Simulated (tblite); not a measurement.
# CH4BNOSi (SMILES OB1C=N[SiH2]1) at IPEA1-xTB

What is the vertical singlet–triplet gap of CH4BNOSi at IPEA1-xTB? The job is set up through a Python script.

The results are computed with tblite 0.8.0.

37 further runs of the same task are left out: 37 set aside as unsound or not needed.

## 1. Starting point

CH4BNOSi has 9 atoms, charge 0, and is taken as a singlet. SMILES: `OB1C=N[SiH2]1`. Geometry: relaxed at GFN2-xTB. This is one conformer, not always the lowest.

Bond lengths: O1–B2 1.336 Å, B2–C3 1.564 Å, C3–N4 1.285 Å, B2–Si5 1.977 Å, N4–Si5 1.796 Å, O1–H6 0.958 Å, C3–H7 1.086 Å, Si5–H8 1.463 Å, Si5–H9 1.466 Å. Some angles: O1–B2–C3 125.5°, O1–B2–Si5 139.8°, C3–B2–Si5 84.2°, B2–C3–N4 100.7°, C3–N4–Si5 100.6°, B2–Si5–N4 71.2°, B2–O1–H6 119.3°, B2–C3–H7 138.8°, N4–C3–H7 119.6°, B2–Si5–H8 122.5°.

## 2. Energy and gradient at IPEA1-xTB

The input, xtb_job.py:

```python
import json
import numpy as np
from tblite.interface import Calculator

symbols = ["O", "B", "C", "N", "Si", "H", "H", "H", "H"]
numbers = np.array([8, 5, 6, 7, 14, 1, 1, 1, 1])
positions = np.array([  # bohr
    [-0.779758, 3.199042, -2.114490],
    [0.203240, 1.448607, -0.584228],
    [2.052356, -0.705605, -1.404350],
    [1.095569, -2.597126, -0.220059],
    [-0.880367, -0.994714, 2.025900],
    [-2.274909, 4.081903, -1.604642],
    [3.553460, -1.016125, -2.768411],
    [0.412848, -1.244781, 4.457032],
    [-3.382421, -2.171201, 2.213266],
])

xtb = Calculator("IPEA1-xTB", numbers, positions, charge=0, uhf=0)
xtb.set("accuracy", 0.1)
xtb.add("spin-polarization", 1.0)
result = xtb.singlepoint()

print(f"Total energy: {result.get('energy'):.8f} Eh")
eps = np.atleast_2d(result.get("orbital-energies")) * 27.211386
occ = np.atleast_2d(result.get("orbital-occupations"))
filled = occ.sum(axis=0) if eps.shape[0] == 1 else occ[0]
homo = np.nonzero(filled > 0.5)[0].max()
print("  MO   occupation   energy/eV")
for i in range(max(0, homo - 4), min(eps.shape[1], homo + 5)):
    print(f"{i + 1:4d} {filled[i]:10.4f} {eps[0, i]:12.4f}")
mu = result.get("dipole") * 2.541746
print(f"Dipole moment: {np.linalg.norm(mu):.4f} D, components " + " ".join(f"{c:.4f}" for c in mu))
q = result.get("charges")
g = result.get("gradient")
print("atom     charge      dE/dx        dE/dy        dE/dz   (Eh/bohr)")
for i, s in enumerate(symbols):
    print(f"{s:<2}{i + 1:<3} {q[i]:9.4f} {g[i, 0]:12.7f} {g[i, 1]:12.7f} {g[i, 2]:12.7f}")
print(f"gradient norm {np.linalg.norm(g):.6f} Eh/bohr")
out = {k: np.asarray(result.get(k)).tolist() for k in ("energy", "gradient", "charges", "dipole", "orbital-energies", "orbital-occupations")}
out.update(symbols=symbols, positions=(positions * 0.529177210903).tolist())
json.dump(out, open("results.json", "w"))
```

The run is started by

```
$ python xtb_job.py
```

What it wrote:

```text
------------------------------------------------------------
  cycle        total energy    energy error   density error
------------------------------------------------------------
      1     -16.24683595744  -1.6450628E+01   3.9720968E-01
      2     -16.31377202194  -6.6936065E-02   2.9449034E-01
      3     -16.46915761268  -1.5538559E-01   1.9656399E-01
      4     -16.64167950062  -1.7252189E-01   5.4977608E-02
      5     -16.67105884139  -2.9379341E-02   8.8934433E-03
      6     -16.67166047625  -6.0163486E-04   2.4369097E-03
      7     -16.67170244054  -4.1964290E-05   1.4848224E-03
      8     -16.67171271370  -1.0273162E-05   5.3057826E-04
      9     -16.67171401495  -1.3012424E-06   1.3164084E-04
     10     -16.67171412948  -1.1453644E-07   6.0100723E-05
     11     -16.67171416378  -3.4302037E-08   1.7967319E-05
     12     -16.67171416719  -3.4060790E-09   2.1946880E-06
     13     -16.67171416722  -2.7256419E-11   3.3091993E-07
------------------------------------------------------------

 total:                                   0.028 sec
Total energy: -16.67171417 Eh
  MO   occupation   energy/eV
   9     1.0000     -14.7361
  10     1.0000     -14.5353
  11     1.0000     -13.1143
  12     1.0000     -11.8526
  13     1.0000     -11.3033
  14     0.0000      -8.3527
  15     0.0000      -6.9596
  16     0.0000      -6.5285
  17     0.0000      -6.1176
Dipole moment: 2.9228 D, components -1.2965 2.6105 -0.2163
atom     charge      dE/dx        dE/dy        dE/dz   (Eh/bohr)
O 1     -0.2660   -0.0139255    0.0159975   -0.0047831
B 2     -0.0081    0.0087511   -0.0370151    0.0126059
C 3      0.0854   -0.0130276   -0.0000818    0.0188044
N 4     -0.2481    0.0107330    0.0171313   -0.0134516
Si5      0.2015    0.0053014    0.0223420   -0.0207484
H 6      0.2502    0.0097772   -0.0079322    0.0006229
H 7      0.0669   -0.0031839   -0.0042031   -0.0017107
H 8     -0.0407    0.0103083    0.0008776    0.0120785
H 9     -0.0411   -0.0147340   -0.0071162   -0.0034179
gradient norm 0.069793 Eh/bohr
```

Wall time 0.31 s (1 thread of Intel Xeon at 2.50GHz (Skylake/Cascade Lake), shared host).

## 3. The triplet at the same level

The input, script.py:

```python
"""IPEA1-xTB energy and gradient"""
import json
import numpy as np
from tblite.interface import Calculator

symbols = ["O", "B", "C", "N", "Si", "H", "H", "H", "H"]
numbers = np.array([8, 5, 6, 7, 14, 1, 1, 1, 1])
positions = np.array([  # bohr
    [-0.779758, 3.199042, -2.114490],
    [0.203240, 1.448607, -0.584228],
    [2.052356, -0.705605, -1.404350],
    [1.095569, -2.597126, -0.220059],
    [-0.880367, -0.994714, 2.025900],
    [-2.274909, 4.081903, -1.604642],
    [3.553460, -1.016125, -2.768411],
    [0.412848, -1.244781, 4.457032],
    [-3.382421, -2.171201, 2.213266],
])

tb = Calculator("IPEA1-xTB", numbers, positions, charge=0, uhf=2)
tb.set("verbosity", 0)
tb.set("accuracy", 0.1)
tb.add("spin-polarization", 1.0)
res = tb.singlepoint()

print(f"E(total): {res.get('energy') * 27.211386:.8f} eV")
eps = np.atleast_2d(res.get("orbital-energies")) * 27.211386
occ = np.atleast_2d(res.get("orbital-occupations"))
filled = occ.sum(axis=0) if eps.shape[0] == 1 else occ[0]
homo = np.nonzero(filled > 0.5)[0].max()
print("  MO   occupation   energy/eV")
for i in range(max(0, homo - 4), min(eps.shape[1], homo + 5)):
    print(f"{i + 1:4d} {filled[i]:10.4f} {eps[0, i]:12.4f}")
mu = res.get("dipole") * 2.541746
print(f"Dipole moment: {np.linalg.norm(mu):.4f} D, components " + " ".join(f"{c:.4f}" for c in mu))
q = res.get("charges")
g = res.get("gradient")
print("atom     charge      dE/dx        dE/dy        dE/dz   (Eh/bohr)")
for i, s in enumerate(symbols):
    print(f"{s:<2}{i + 1:<3} {q[i]:9.4f} {g[i, 0]:12.7f} {g[i, 1]:12.7f} {g[i, 2]:12.7f}")
print(f"gradient norm {np.linalg.norm(g):.6f} Eh/bohr")
out = {k: np.asarray(res.get(k)).tolist() for k in ("energy", "gradient", "charges", "dipole", "orbital-energies", "orbital-occupations")}
out.update(symbols=symbols, positions=(positions * 0.529177210903).tolist())
json.dump(out, open("results.json", "w"))
```

The run is started by

```
$ python script.py
```

What it wrote:

```text
E(total): -450.92981062 eV
  MO   occupation   energy/eV
  10     1.0000     -14.7957
  11     1.0000     -13.0516
  12     1.0000     -11.9662
  13     1.0000     -11.5256
  14     1.0000      -8.3983
  15     0.0000      -6.7966
  16     0.0000      -6.3817
  17     0.0000      -5.9777
  18     0.0000      -4.9404
Dipole moment: 1.8675 D, components -0.7637 1.6910 -0.2123
atom     charge      dE/dx        dE/dy        dE/dz   (Eh/bohr)
O 1     -0.2826   -0.0133113   -0.0044153    0.0108084
B 2     -0.0273    0.0149367   -0.0111455   -0.0024429
C 3      0.0322   -0.0138756   -0.0369402    0.0424938
N 4     -0.2118    0.0211232    0.0644817   -0.0522181
Si5      0.2069   -0.0054755    0.0158834   -0.0079516
H 6      0.2522    0.0031677   -0.0093617   -0.0013807
H 7      0.1055    0.0005985   -0.0129191   -0.0032517
H 8     -0.0411    0.0093436   -0.0000885    0.0129185
H 9     -0.0339   -0.0165073   -0.0054949    0.0010242
gradient norm 0.111988 Eh/bohr
```

It took 0.42 s on 1 thread of Intel Xeon at 2.50GHz (Skylake/Cascade Lake), shared host.

## 4. What came out

At IPEA1-xTB:

| quantity | value |
| --- | --- |
| singlet: total energy | -16.67171 Eh |
| singlet: dipole moment | 2.92 D |
| singlet: HOMO energy | -11.30 eV |
| singlet: LUMO energy | -8.35 eV |
| singlet: HOMO–LUMO gap | 2.95 eV |
| singlet: largest force on an atom | 2.060 eV/Å |
| triplet: total energy | -16.57137 Eh |
| triplet: dipole moment | 1.87 D |
| triplet: HOMO energy (as the program lists it) | -8.40 eV |
| triplet: LUMO energy (as the program lists it) | -6.80 eV |
| triplet: largest force on an atom | 4.403 eV/Å |
| vertical energy of the triplet above the singlet | 2.731 eV |

What this shows: At this shape the triplet lies 2.73 eV (63 kcal/mol) above the singlet. The largest force (singlet) is 2.06 eV/Å: the shape isn't a stationary point for this species at this level. Mulliken charges (singlet) run from -0.27 on O1 to +0.25 on H6.
